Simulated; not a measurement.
**EuHg: a trial structure relaxed**

The task: take a trial cell of EuHg to zero force and stress.

Computed with an electronic-structure code (DFT PBE, scalar-relativistic, plane waves, PAW, unless a step's input says otherwise).

### Step 1. Starting point

The structure is cubic, space group Fm-3m (No. 225). Conventional cell: a = 6.194 Å, b = 6.194 Å, c = 6.194 Å, α = 90.00°, β = 90.00°, γ = 90.00°. Eu (site symmetry m-3m) has 6 Hg at 3.10 Å as nearest neighbours. Around Hg (site symmetry m-3m) lie 6 Eu at 3.10 Å.

As a file:

```cif
data_structure
_symmetry_space_group_name_H-M 'P 1'
_symmetry_Int_Tables_number 1
_cell_length_a 4.3795
_cell_length_b 4.3795
_cell_length_c 4.3795
_cell_angle_alpha 60.000
_cell_angle_beta 60.000
_cell_angle_gamma 60.000
_cell_volume 59.40
loop_
_atom_site_label
_atom_site_type_symbol
_atom_site_fract_x
_atom_site_fract_y
_atom_site_fract_z
_atom_site_occupancy
Eu1 Eu 0.00000 0.00000 0.00000 1
Hg1 Hg 0.50000 0.50000 0.50000 1
```

A structure generator made this guess: species swapped into a database cell of ScSb (Fm-3m, No. 225), with Eu on the Sc sites and Hg on the Sb sites. Its size is a rough estimate.

### Step 2. A first look at the guess

input.yaml reads:

```yaml
crystal:
  lattice:
    - [0.0, 3.09676449, 3.09676449]
    - [3.09676449, 0.0, 3.09676449]
    - [3.09676449, 3.09676449, 0.0]
  atoms:
    - { symbol: Eu, position: [0.0, 0.0, 0.0], spin: 7.0 }
    - { symbol: Hg, position: [0.5, 0.5, 0.5] }
basis:
  ecutwfc: 420
kpoints:
  mp_grid: { grid: [6, 6, 6] }
hamiltonian:
  xc: pbe
scf:
  occupations: { method: gaussian, width: 0.1 }
  lower_state_search: "off"
output:
  forces: true
  stress: true
  eigenvalues: true
  populations: true
magnetization:
  spin_polarized: true
```

Run with:

```console
$ dft run input.yaml --threads 1 --pin off --max-ram 2048MiB --backend cpu --events-out ev --progress --plain --runs-dir out
```

What it wrote (excerpt; [...] marks lines left out):

```text
[...]
SCF converged after 22 iterations
Magnetization: 7.2344 μB (22.1172 up, 14.8828 down)
Absolute magnetization: 7.2429 μB (∫|ρ↑−ρ↓|, with the PAW one-centre terms)
Spin contamination: 0.0078 ħ² per cell (⟨S²⟩ above its minimum at these occupations)
Per-site moments (μB) at R_I (Å): [(6.800250292163994, 1.277415352125), (0.060931747760211, 1.277415352125)]
Free energy (F): -22580.577529 eV
[...]
E sigma→0 (E₀):  -22580.572720 eV
Entropy (-TS):   -0.009617 eV (-4.808 meV/atom)
Fermi energy:    12.701480 eV
[...]
--- Forces (eV/Å), atoms counted from 1 ---
  atom   1  Eu    -0.00000000     0.00000000     0.00000000
  atom   2  Hg     0.00000000    -0.00000000    -0.00000000
[...]
--- Stress (GPa, compression-positive) ---
        6.149808       0.000000       0.000000
        0.000000       6.149808       0.000000
       -0.000000       0.000000       6.149808
  P = ⅓ Tr σ = 6.1498 GPa (61.498 kbar)
--- Band table (eV; the first three rows and the last of 32) ---
  k-point 0 ↑: bands = ["-103.1193", "-51.5355", "-51.5355", "-51.5355", "-28.7588", "-7.4924", "-7.4924", "-7.4924", "4.7264", "4.7264", "4.9047", "4.9047", "4.9047", "5.3988", "12.2009", "12.2009", "12.2009", "12.2380", "12.3711", "12.3711", "12.3711", "14.9277", "14.9277", "14.9277", [...]
--- Löwdin populations: 2 sites ---
  site symbol       q [e]    m [muB]
     0     Eu     17.6607     7.1692
     1     Hg     19.0411    -0.0048
  spilling = 0.008058 (of n_electrons = 37.000000)
```

Wall time 6.7 s (1 thread of Arm Neoverse V1, shared host); peak memory 0.33 GiB.

Per atom:

```
atom  moment in the atom's sphere (μB)  Löwdin electrons
 Eu1                              6.80             17.66
 Hg2                              0.06             19.04
```

The Löwdin counts miss 0.30 of the 37 electrons, which the atomic orbitals do not span, so they are no charges.

Read-out: pressure 6.1 GPa, largest force 0.00 eV/Å, gap on this mesh none (metal). A cheap, loose relaxation comes first.

(Part 1 of 4 ends here.)
